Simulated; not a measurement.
**CH5BFN: molecular dynamics**

The plan is to follow the molecule's vibrations and see whether its bonds hold. The start is relaxed first. Runs: 166 steps of 0.5 fs under a Langevin thermostat at 1000 K; 166 steps of 0.5 fs at constant energy, with velocities drawn for 1500 K; 166 steps of 1 fs under a Langevin thermostat at 2000 K. SMILES of the start: CB(N)F.

All numbers below are computed with an electronic-structure code (RKS B3LYP/6-31G*).

### 1 The system as given

Bond lengths: B1–N2 1.550 Å, N2–H3 1.060 Å, N2–H4 1.060 Å, B1–F5 1.320 Å, B1–C6 1.600 Å, C6–H7 1.110 Å, C6–H8 1.110 Å, C6–H9 1.110 Å. Angles: B1–N2–H3 120.0°, B1–N2–H4 120.0°, H3–N2–H4 120.0°, N2–B1–F5 120.0°, N2–B1–C6 120.0°, F5–B1–C6 120.0°, B1–C6–H7 109.5°, B1–C6–H8 109.5°, B1–C6–H9 109.5°, H7–C6–H8 109.4°, H7–C6–H9 109.4°, H8–C6–H9 109.4°.

Structure file:

```xyz
9

B     0.0000    0.0000    0.0000
N     0.0000    0.0000    1.5500
H    -0.8770   -0.2713    2.0800
H     0.8770    0.2713    2.0800
F     1.1431    0.0000   -0.6600
C    -1.3856    0.0000   -0.8000
H    -1.9458   -0.9305   -0.5708
H    -1.9898    0.8797   -0.4946
H    -1.1839    0.0508   -1.8903
```

### 2 Relaxing the start

Contents of input.yaml:

```yaml
crystal:
  periodic: [false, false, false]
  atoms:
    - { symbol: B, position_ang: [0.0, 0.0, 0.0] }
    - { symbol: "N", position_ang: [0.0, 0.0, 1.55] }
    - { symbol: H, position_ang: [-0.877, -0.2713, 2.08] }
    - { symbol: H, position_ang: [0.877, 0.2713, 2.08] }
    - { symbol: F, position_ang: [1.1431, 0.0, -0.66] }
    - { symbol: C, position_ang: [-1.3856, 0.0, -0.8] }
    - { symbol: H, position_ang: [-1.9458, -0.9305, -0.5708] }
    - { symbol: H, position_ang: [-1.9898, 0.8797, -0.4946] }
    - { symbol: H, position_ang: [-1.1839, 0.0508, -1.8903] }
basis:
  gaussian: { orbitals: "6-31G*" }
hamiltonian:
  xc: b3lyp
relax:
  f_tol: 0.02
  max_steps: 40
```

Command:

```console
> dft run input.yaml --threads 1 --pin off --max-ram 2048MiB --backend cpu --events-out ev --progress --plain --runs-dir out
```

Standard output, shortened:

```text
Warning: RAYON_NUM_THREADS=1 ignored (pool sized by the plan → 1); use --threads N
[...]
Functional definition: B3LYP
[...]
794 factors; integrals over basis functions are off by at most 4.5e-4 eV
[...]
mean field -6004.32672139 eV, -220.6549371323 hartree, gradient 5.4e-5 eV, S^2 0.000000; 0 other end points of the search recorded, 0 dependent functions left out
[...]
reference -6004.32689063 eV, -220.6549433516 hartree; 16, 16 occupied and 54, 54 virtual orbitals, 794 factors
relax step   1: F+E_penalty+E_count = -6004.32672139 eV  Δ(F+E_penalty+E_count) = +0.000e0 eV  max|allowed force component| = 3.645e0 eV/Å  Δτ_max = 0.0000 Å  (23 SCF iters, accepted)
[...]
relax step   3: F+E_penalty+E_count = -6004.87175595 eV  Δ(F+E_penalty+E_count) = -7.959e-2 eV  max|allowed force component| = 1.411e0 eV/Å  Δτ_max = 0.0692 Å  (24 SCF iters, accepted)
[...]
relax step   5: F+E_penalty+E_count = -6004.89572972 eV  Δ(F+E_penalty+E_count) = -2.397e-2 eV  max|allowed force component| = 1.381e-1 eV/Å  Δτ_max = 0.0599 Å  (23 SCF iters, accepted)
[...]
relax step   7: F+E_penalty+E_count = -6004.89722204 eV  Δ(F+E_penalty+E_count) = +1.505e-3 eV  max|allowed force component| = 3.962e-1 eV/Å  Δτ_max = 0.1452 Å  (26 SCF iters, rejected (line search))
[...]
relax step   9: F+E_penalty+E_count = -6004.90488959 eV  Δ(F+E_penalty+E_count) = -3.206e-3 eV  max|allowed force component| = 1.378e-1 eV/Å  Δτ_max = 0.0735 Å  (23 SCF iters, accepted)
[...]
relax step  10: F+E_penalty+E_count = -6004.90079732 eV  Δ(F+E_penalty+E_count) = +4.092e-3 eV  max|allowed force component| = 4.270e-1 eV/Å  Δτ_max = 0.1088 Å  (26 SCF iters, rejected (line search))
[...]
relax step  11: F+E_penalty+E_count = -6004.90945122 eV  Δ(F+E_penalty+E_count) = -4.562e-3 eV  max|allowed force component| = 8.764e-2 eV/Å  Δτ_max = 0.0544 Å  (23 SCF iters, accepted)
[...]
794 factors; integrals over basis functions are off by at most 4.2e-4 eV
```

### 3 The output, continued: start relaxed

Output, continued, shortened:

```text
mean field -6004.91362992 eV, -220.6765056229 hartree, gradient 3.5e-5 eV, S^2 0.000000; 0 other end points of the search recorded, 0 dependent functions left out
[...]
reference -6004.91379710 eV, -220.6765117666 hartree; 16, 16 occupied and 54, 54 virtual orbitals, 794 factors
relax step  12: F+E_penalty+E_count = -6004.91362992 eV  Δ(F+E_penalty+E_count) = -4.179e-3 eV  max|allowed force component| = 6.496e-2 eV/Å  Δτ_max = 0.0552 Å  (23 SCF iters, accepted)
[...]
relax step  18: F+E_penalty+E_count = -6004.92910443 eV  Δ(F+E_penalty+E_count) = -1.147e-3 eV  max|allowed force component| = 1.352e-1 eV/Å  Δτ_max = 0.0253 Å  (24 SCF iters, accepted)
[...]
relax step  19: F+E_penalty+E_count = -6004.93091963 eV  Δ(F+E_penalty+E_count) = -1.815e-3 eV  max|allowed force component| = 4.720e-3 eV/Å  Δτ_max = 0.0286 Å  (24 SCF iters, accepted)
[...]
Total energy: -6004.93108817 eV, -220.6771472019 hartree
Atom 0 at    -0.069612     0.177646     0.097953 Å, force     0.003511     0.000299     0.001763 eV/Å
Atom 1 at     0.032554    -0.168094     1.454383 Å, force     0.000883    -0.001550     0.002682 eV/Å
Atom 2 at    -0.731271    -0.560243     1.983729 Å, force    -0.000001    -0.001076     0.000060 eV/Å
Atom 3 at     0.883681    -0.040756     1.984797 Å, force    -0.000727    -0.000484    -0.001873 eV/Å
Atom 4 at     1.031334     0.695393    -0.491880 Å, force     0.000867     0.003737    -0.000568 eV/Å
Atom 5 at    -1.382664    -0.000097    -0.756400 Å, force    -0.002892     0.000884    -0.004720 eV/Å
Atom 6 at    -2.205714    -0.470271    -0.207127 Å, force    -0.002724     0.001631    -0.000085 eV/Å
Atom 7 at    -1.736996     0.972925    -1.121790 Å, force     0.001655    -0.001719    -0.000813 eV/Å
Atom 8 at    -1.183314    -0.606504    -1.649364 Å, force    -0.000574    -0.001721     0.003555 eV/Å
Dipole moment:    -0.172878    -0.157163     0.375626 e Å
```

It took 52 s on 1 thread of Arm Neoverse V1, shared host; peak memory 0.16 GiB.

Relaxation path:

| step | energy from step 1 (eV) | largest force component (eV/Å) |
| --- | --- | --- |
| 1 | 0.0000 | 3.6448 |
| 2 | -0.4654 | 1.9391 |
| 3 | -0.5450 | 1.4107 |
| 4x | -0.4939 | 1.2112 |
| 5 | -0.5690 | 0.1381 |
| 6 | -0.5720 | 0.0373 |
| 7x | -0.5705 | 0.3962 |
| 8 | -0.5750 | 0.0356 |
| 9 | -0.5782 | 0.1378 |
| 10x | -0.5741 | 0.4270 |
| 11 | -0.5827 | 0.0876 |
| 12 | -0.5869 | 0.0650 |
| 13 | -0.5915 | 0.1581 |
| 14x | -0.5823 | 0.4858 |
| 15 | -0.5967 | 0.0633 |
| 16 | -0.5999 | 0.0830 |
| 17 | -0.6012 | 0.1882 |
| 18 | -0.6024 | 0.1352 |
| 19 | -0.6042 | 0.0047 |

Step 1 is the start. 4 steps were tried and not accepted (4, 7, 10, 14; marked x where the table lists them).

After: Bond lengths: B1–N2 1.404 Å, N2–H3 1.009 Å, N2–H4 1.011 Å, B1–F5 1.352 Å, B1–C6 1.577 Å, C6–H7 1.096 Å, C6–H8 1.098 Å, C6–H9 1.098 Å. Angles: B1–N2–H3 123.2°, B1–N2–H4 122.5°, H3–N2–H4 114.3°, N2–B1–F5 117.2°, N2–B1–C6 123.8°, F5–B1–C6 119.0°, B1–C6–H7 113.7°, B1–C6–H8 110.4°, B1–C6–H9 110.6°, H7–C6–H8 107.7°, H7–C6–H9 107.9°, H8–C6–H9 106.1°.

### 4 Run 1

166 steps of 0.5 fs under a Langevin thermostat at 1000 K, from the relaxed start.

Contents of input.yaml:

```yaml
crystal:
  periodic: [false, false, false]
  atoms:
    - { symbol: B, position_ang: [-0.069612, 0.177646, 0.097953] }
    - { symbol: "N", position_ang: [0.032554, -0.168094, 1.454383] }
    - { symbol: H, position_ang: [-0.731271, -0.560243, 1.983729] }
    - { symbol: H, position_ang: [0.883681, -0.040756, 1.984797] }
    - { symbol: F, position_ang: [1.031334, 0.695393, -0.49188] }
    - { symbol: C, position_ang: [-1.382664, -9.7e-05, -0.7564] }
    - { symbol: H, position_ang: [-2.205714, -0.470271, -0.207127] }
    - { symbol: H, position_ang: [-1.736996, 0.972925, -1.12179] }
    - { symbol: H, position_ang: [-1.183314, -0.606504, -1.649364] }
basis:
  gaussian: { orbitals: "6-31G*" }
hamiltonian:
  xc: b3lyp
md:
  timestep: 0.5
  n_steps: 166
  ensemble: nvt_langevin
  temperature: 1000.0
  initial_velocities: maxwell_boltzmann
  seed: 927854
  friction: 0.001
```

Command:

```console
> dft run input.yaml --threads 1 --pin off --max-ram 2048MiB --backend cpu --events-out ev --progress --plain --runs-dir out
```

Standard output, shortened:

```text
Warning: RAYON_NUM_THREADS=1 ignored (pool sized by the plan → 1); use --threads N
[...]
[... 1 set-up line as earlier in the session ...]
[...]
794 factors; integrals over basis functions are off by at most 3.7e-4 eV
[...]
mean field -6004.93091595 eV, -220.6771408728 hartree, gradient 2.2e-5 eV, S^2 0.000000; 0 other end points of the search recorded, 0 dependent functions left out
[...]
reference -6004.93108787 eV, -220.6771471907 hartree; 16, 16 occupied and 54, 54 virtual orbitals, 794 factors
md step     0: t =     0.00 fs  T =   888.9 K  F+E_penalty+E_count = -6004.93091595 eV  E_kin = 1.034080 eV  (23 SCF iters)
[...]
md step    20: t =    10.00 fs  T =   630.3 K  F+E_penalty+E_count = -6004.53128813 eV  E_kin = 0.733306 eV  (24 SCF iters)
[...]
md step    40: t =    20.00 fs  T =   371.7 K  F+E_penalty+E_count = -6004.21067830 eV  E_kin = 0.432423 eV  (24 SCF iters)
[...]
md step    60: t =    30.00 fs  T =   477.2 K  F+E_penalty+E_count = -6004.38833635 eV  E_kin = 0.555135 eV  (24 SCF iters)
[...]
md step    80: t =    40.00 fs  T =   534.8 K  F+E_penalty+E_count = -6004.39163240 eV  E_kin = 0.622143 eV  (25 SCF iters)
md step    81: t =    40.50 fs  T =   594.4 K  F+E_penalty+E_count = -6004.43463797 eV  E_kin = 0.691473 eV  (25 SCF iters)
md step    82: t =    41.00 fs  T =   605.1 K  F+E_penalty+E_count = -6004.44232648 eV  E_kin = 0.703989 eV  (25 SCF iters)
```

### 5 The log goes on: dynamics from the start

The log, continued, shortened:

```text
md step    83: t =    41.50 fs  T =   575.0 K  F+E_penalty+E_count = -6004.41092680 eV  E_kin = 0.668935 eV  (25 SCF iters)
[...]
md step   104: t =    52.00 fs  T =   600.2 K  F+E_penalty+E_count = -6004.43068251 eV  E_kin = 0.698244 eV  (25 SCF iters)
[...]
md step   125: t =    62.50 fs  T =   475.6 K  F+E_penalty+E_count = -6004.29350138 eV  E_kin = 0.553245 eV  (24 SCF iters)
[...]
md step   146: t =    73.00 fs  T =   576.7 K  F+E_penalty+E_count = -6004.31841360 eV  E_kin = 0.670848 eV  (24 SCF iters)
[...]
md step   165: t =    82.50 fs  T =   511.0 K  F+E_penalty+E_count = -6004.27626243 eV  E_kin = 0.594433 eV  (25 SCF iters)
[...]
md step   166: t =    83.00 fs  T =   513.8 K  F+E_penalty+E_count = -6004.27892049 eV  E_kin = 0.597702 eV  (24 SCF iters)
Total energy: -6004.27909330 eV, -220.6531868321 hartree
Atom 0 at    -0.093023     0.249281     0.104202 Å, force    -0.938678     0.902761     0.379979 eV/Å
Atom 1 at    -0.013910     0.346626     1.502928 Å, force     0.215409    -0.308181     0.575092 eV/Å
Atom 2 at    -0.828595     0.439881     2.146450 Å, force     1.296513    -0.199466    -0.826782 eV/Å
Atom 3 at     0.914094     0.190932     1.902031 Å, force    -0.609018     0.153993     0.432883 eV/Å
Atom 4 at     1.037107     0.139642    -0.602528 Å, force     0.246147    -0.322050    -0.178746 eV/Å
Atom 5 at    -1.518208     0.462526    -0.517487 Å, force    -2.552323     0.901569    -1.786781 eV/Å
Atom 6 at    -2.177844     1.111788     0.223591 Å, force     0.757866    -2.147642    -1.026538 eV/Å
Atom 7 at    -1.628038     1.175184    -1.410215 Å, force     0.973143    -0.865899     0.774730 eV/Å
Atom 8 at    -2.010658    -0.514228    -0.999995 Å, force     0.610941     1.884915     1.656163 eV/Å
Dipole moment:    -0.148561    -0.010084     0.381311 e Å
```

Wall time 6.6 min (1 thread of Arm Neoverse V1, shared host); peak memory 0.13 GiB.

### 6 The trajectory

The trajectory, every 12 steps (energies from step 0):

| time (fs) | T (K) | potential energy change (meV/atom) |
| --- | --- | --- |
| 0.0 | 889 | 0.0 |
| 6.0 | 461 | 59.9 |
| 12.0 | 759 | 29.6 |
| 18.0 | 420 | 71.4 |
| 24.0 | 563 | 53.8 |
| 30.0 | 477 | 60.3 |
| 36.0 | 596 | 51.3 |
| 42.0 | 549 | 63.2 |
| 48.0 | 556 | 65.0 |
| 54.0 | 561 | 64.2 |
| 60.0 | 514 | 67.2 |
| 66.0 | 583 | 66.2 |
| 72.0 | 474 | 80.6 |
| 78.0 | 696 | 49.5 |
| 83.0 | 514 | 72.4 |

time (fs), T (K) and a bar:
```
      0.0        889 ##############################
      3.5        454 #####
      7.0        452 #####
     11.0        756 ######################
     14.5        371 
     18.0        420 ###
     21.5        666 #################
     25.5        402 ##
     29.0        456 #####
     32.5        610 ##############
     36.0        596 #############
     39.5        484 #######
     43.5        566 ###########
     47.0        615 ##############
     50.5        557 ###########
     54.0        561 ###########
     57.5        683 ##################
     61.5        445 ####
     65.0        577 ############
     68.5        722 ####################
     72.0        474 ######
     76.0        643 ################
     79.5        746 ######################
     83.0        514 ########
```

### 7 Positions and forces

Positions (Å) and forces (eV/Å):

```xyz
9
time_fs=10.5 T=714 dE=0.3007
B    -0.074    0.169    0.106   -0.309   -0.449    1.071
N     0.077   -0.103    1.521   -1.001   -0.057   -2.340
H    -0.545   -0.617    2.107   -0.687   -0.103    0.064
H     0.794    0.318    2.035    1.556    0.515    0.733
F     1.019    0.615   -0.542    0.090    0.252    0.128
C    -1.400    0.034   -0.762   -0.845    0.855    1.806
H    -2.321   -0.339   -0.243    0.669    0.569   -0.061
H    -1.614    1.009   -1.238   -0.085   -0.062    0.387
H    -1.305   -0.602   -1.577    0.611   -1.520   -1.787
9
time_fs=21.0 T=537 dE=0.5201
B    -0.094    0.132    0.151    0.781    1.023   -1.417
N     0.109   -0.028    1.533   -1.136   -0.396   -2.180
H    -0.589   -0.476    2.064   -0.756   -0.261    1.105
H     0.848    0.413    1.992    1.388    0.397    0.965
F     1.007    0.562   -0.576   -0.608   -0.269    0.722
C    -1.418    0.061   -0.771   -0.451    3.029    4.716
H    -2.346   -0.047   -0.147    0.581   -0.529   -0.781
H    -1.518    1.079   -1.193    0.212   -0.335   -0.197
H    -1.268   -0.616   -1.496   -0.011   -2.660   -2.933
9
time_fs=31.0 T=481 dE=0.5534
B    -0.074    0.152    0.100   -1.267   -0.276    2.970
N     0.097    0.028    1.530    0.203    0.113   -1.728
H    -0.613   -0.181    2.187   -0.894   -0.240    0.411
H     0.976    0.207    1.981    0.404    0.044   -0.046
F     0.982    0.502   -0.575    1.987    0.395   -1.187
C    -1.401    0.102   -0.698   -1.710    2.119    1.389
H    -2.431   -0.104   -0.264    1.232    1.011    0.229
H    -1.350    1.024   -1.334   -0.630   -0.181    0.740
H    -1.433   -0.592   -1.429    0.677   -2.985   -2.777
9
time_fs=41.5 T=575 dE=0.5200
B    -0.112    0.180    0.169    1.212    1.129   -2.636
N     0.071    0.087    1.523    1.349   -0.359    0.584
H    -0.698    0.092    2.167    0.163   -0.303    0.506
H     1.051   -0.055    1.838   -1.303    0.388    0.285
F     1.025    0.437   -0.614   -0.719   -0.639    0.996
C    -1.423    0.130   -0.685   -1.126    3.945    2.865
H    -2.320    0.259    0.016    0.694   -1.149   -1.131
H    -1.503    1.078   -1.286    0.402   -0.893    0.082
H    -1.336   -0.690   -1.301   -0.671   -2.119   -1.551
9
time_fs=52.0 T=600 dE=0.5002
B    -0.079    0.288    0.095   -0.481   -0.969    2.398
N     0.052    0.133    1.536    1.404   -0.447    0.529
H    -0.692    0.059    2.238    0.076    0.114   -0.904
H     0.968   -0.108    2.031   -1.525    0.700   -1.365
F     1.039    0.338   -0.611    0.825    0.197   -0.486
C    -1.458    0.223   -0.627   -2.017    0.302   -0.023
H    -2.374    0.111    0.080    1.312    1.335   -0.924
H    -1.535    0.988   -1.474   -0.406   -0.680    1.340
H    -1.643   -0.728   -1.119    0.812   -0.553   -0.566
9
time_fs=62.0 T=453 dE=0.6750
B    -0.071    0.336    0.147   -0.067   -0.392   -2.328
N     0.037    0.186    1.508    0.599   -0.297    2.128
H    -0.855    0.037    2.017    1.385    0.223   -0.018
H     0.969    0.059    2.009   -2.072    0.177   -0.767
F     1.071    0.259   -0.617   -0.717    0.366    0.484
C    -1.517    0.279   -0.589   -1.073    1.288   -0.528
H    -2.412    0.606    0.115    1.538   -1.726   -0.993
H    -1.772    1.017   -1.436    1.195   -0.867    0.882
H    -1.520   -0.747   -1.117   -0.787    1.229    1.141
9
time_fs=72.5 T=500 dE=0.6860
B    -0.102    0.316    0.086    0.911   -0.539    1.125
N     0.006    0.260    1.501    0.025   -0.338    1.979
H    -0.831    0.158    2.142    1.415    0.377   -1.306
H     0.900    0.166    2.053   -1.314    0.090   -1.170
F     1.078    0.195   -0.609   -1.078    0.349    0.160
C    -1.530    0.395   -0.550   -1.867   -1.893   -0.255
H    -2.385    0.524    0.269    1.755    0.766   -1.860
H    -1.507    1.082   -1.476   -0.795   -1.021    1.461
H    -1.846   -0.721   -0.850    0.949    2.209   -0.133
9
time_fs=83.0 T=514 dE=0.6520
B    -0.093    0.249    0.104   -0.939    0.903    0.380
N    -0.014    0.347    1.503    0.215   -0.308    0.575
H    -0.829    0.440    2.147    1.296   -0.200   -0.827
H     0.914    0.191    1.902   -0.609    0.154    0.433
F     1.037    0.140   -0.603    0.246   -0.322   -0.179
C    -1.518    0.463   -0.517   -2.552    0.902   -1.787
H    -2.178    1.112    0.224    0.758   -2.148   -1.026
H    -1.628    1.175   -1.410    0.973   -0.866    0.775
H    -2.011   -0.514   -1.000    0.611    1.885    1.656
```

On run 1: Against a set 1000 K the second half averages 605 K with a spread of 78 K; 59 meV/atom has gone into potential energy, and a thermostat that acts over some 1000 fs has not made it up in 83 fs. The bonds all hold.

### 8 Run 2

166 steps of 0.5 fs at constant energy, with velocities drawn for 1500 K, starting from the last frame of an earlier run, with new velocities.

Contents of input.yaml:

```yaml
crystal:
  periodic: [false, false, false]
  atoms:
    - { symbol: B, position_ang: [-0.093023, 0.249281, 0.104202] }
    - { symbol: "N", position_ang: [-0.01391, 0.346626, 1.502928] }
    - { symbol: H, position_ang: [-0.828595, 0.439881, 2.14645] }
    - { symbol: H, position_ang: [0.914094, 0.190932, 1.902031] }
    - { symbol: F, position_ang: [1.037107, 0.139642, -0.602528] }
    - { symbol: C, position_ang: [-1.518208, 0.462526, -0.517487] }
    - { symbol: H, position_ang: [-2.177844, 1.111788, 0.223591] }
    - { symbol: H, position_ang: [-1.628038, 1.175184, -1.410215] }
    - { symbol: H, position_ang: [-2.010658, -0.514228, -0.999995] }
basis:
  gaussian: { orbitals: "6-31G*" }
hamiltonian:
  xc: b3lyp
md:
  timestep: 0.5
  n_steps: 166
  ensemble: nve
  temperature: 1500.0
  initial_velocities: maxwell_boltzmann
  seed: 43825
```

Command:

```console
> dft run input.yaml --threads 1 --pin off --max-ram 2048MiB --backend cpu --events-out ev --progress --plain --runs-dir out
```

Standard output, shortened:

```text
Warning: RAYON_NUM_THREADS=1 ignored (pool sized by the plan → 1); use --threads N
[...]
[... 1 set-up line as earlier in the session ...]
[...]
793 factors; integrals over basis functions are off by at most 4.3e-4 eV
[...]
mean field -6004.27893533 eV, -220.6531810269 hartree, gradient 2.6e-5 eV, S^2 0.000000; 0 other end points of the search recorded, 0 dependent functions left out
[...]
reference -6004.27910972 eV, -220.6531874358 hartree; 16, 16 occupied and 54, 54 virtual orbitals, 793 factors
md step     0: t =     0.00 fs  T =  1500.0 K  F+E_penalty+E_count = -6004.27893533 eV  E_kin = 1.357230 eV  conserved = -6002.92170534 eV  (23 SCF iters)
[...]
md step    21: t =    10.50 fs  T =   600.3 K  F+E_penalty+E_count = -6003.46265766 eV  E_kin = 0.543171 eV  conserved = -6002.91948689 eV  (24 SCF iters)
[...]
md step    42: t =    21.00 fs  T =  1016.3 K  F+E_penalty+E_count = -6003.83953528 eV  E_kin = 0.919532 eV  conserved = -6002.92000292 eV  (24 SCF iters)
[...]
md step    63: t =    31.50 fs  T =  1303.8 K  F+E_penalty+E_count = -6004.10212094 eV  E_kin = 1.179729 eV  conserved = -6002.92239159 eV  (24 SCF iters)
[...]
md step    82: t =    41.00 fs  T =  1247.6 K  F+E_penalty+E_count = -6004.05096278 eV  E_kin = 1.128851 eV  conserved = -6002.92211173 eV  (25 SCF iters)
md step    83: t =    41.50 fs  T =  1235.0 K  F+E_penalty+E_count = -6004.04148920 eV  E_kin = 1.117446 eV  conserved = -6002.92404315 eV  (25 SCF iters)
```

### 9 The output, continued: dynamics from the last frame of an earlier run

The log, continued, shortened:

```text
md step    84: t =    42.00 fs  T =  1176.7 K  F+E_penalty+E_count = -6003.98904490 eV  E_kin = 1.064673 eV  conserved = -6002.92437229 eV  (25 SCF iters)
[...]
md step   104: t =    52.00 fs  T =   996.6 K  F+E_penalty+E_count = -6003.82307617 eV  E_kin = 0.901744 eV  conserved = -6002.92133265 eV  (24 SCF iters)
[...]
md step   124: t =    62.00 fs  T =  1185.7 K  F+E_penalty+E_count = -6003.98941872 eV  E_kin = 1.072884 eV  conserved = -6002.91653501 eV  (24 SCF iters)
[...]
md step   144: t =    72.00 fs  T =  1128.2 K  F+E_penalty+E_count = -6003.94110650 eV  E_kin = 1.020854 eV  conserved = -6002.92025289 eV  (24 SCF iters)
[...]
md step   164: t =    82.00 fs  T =   837.5 K  F+E_penalty+E_count = -6003.68224888 eV  E_kin = 0.757825 eV  conserved = -6002.92442395 eV  (24 SCF iters)
[...]
Total energy: -6003.48263612 eV, -220.6239175709 hartree
Atom 0 at    -0.054372     0.157588     0.189151 Å, force    -5.989358     0.126599    -1.743514 eV/Å
Atom 1 at     0.059970     0.373846     1.524322 Å, force    -1.903351    -0.385466     1.049577 eV/Å
Atom 2 at    -0.717512     0.148497     2.147179 Å, force     0.765325     0.337883     0.044351 eV/Å
Atom 3 at     0.979343     0.393015     1.841176 Å, force     1.663456    -0.069004     1.504433 eV/Å
Atom 4 at     0.944485     0.170629    -0.572765 Å, force     4.228561    -0.230839    -2.418541 eV/Å
Atom 5 at    -1.532350     0.441344    -0.645973 Å, force     4.406963     1.536353    -0.220650 eV/Å
Atom 6 at    -1.906317     1.071559     0.088701 Å, force    -1.014700     2.169406     1.355694 eV/Å
Atom 7 at    -1.213085     1.101813    -1.544324 Å, force    -0.525839    -0.963284     1.320775 eV/Å
Atom 8 at    -2.400375    -0.037883    -0.909136 Å, force    -1.631057    -2.521649    -0.892125 eV/Å
Dipole moment:    -0.013020    -0.057435     0.469069 e Å
```

It took 6.7 min on 1 thread of Arm Neoverse V1, shared host; peak memory 0.12 GiB.

(Part 1 of 2 ends here.)
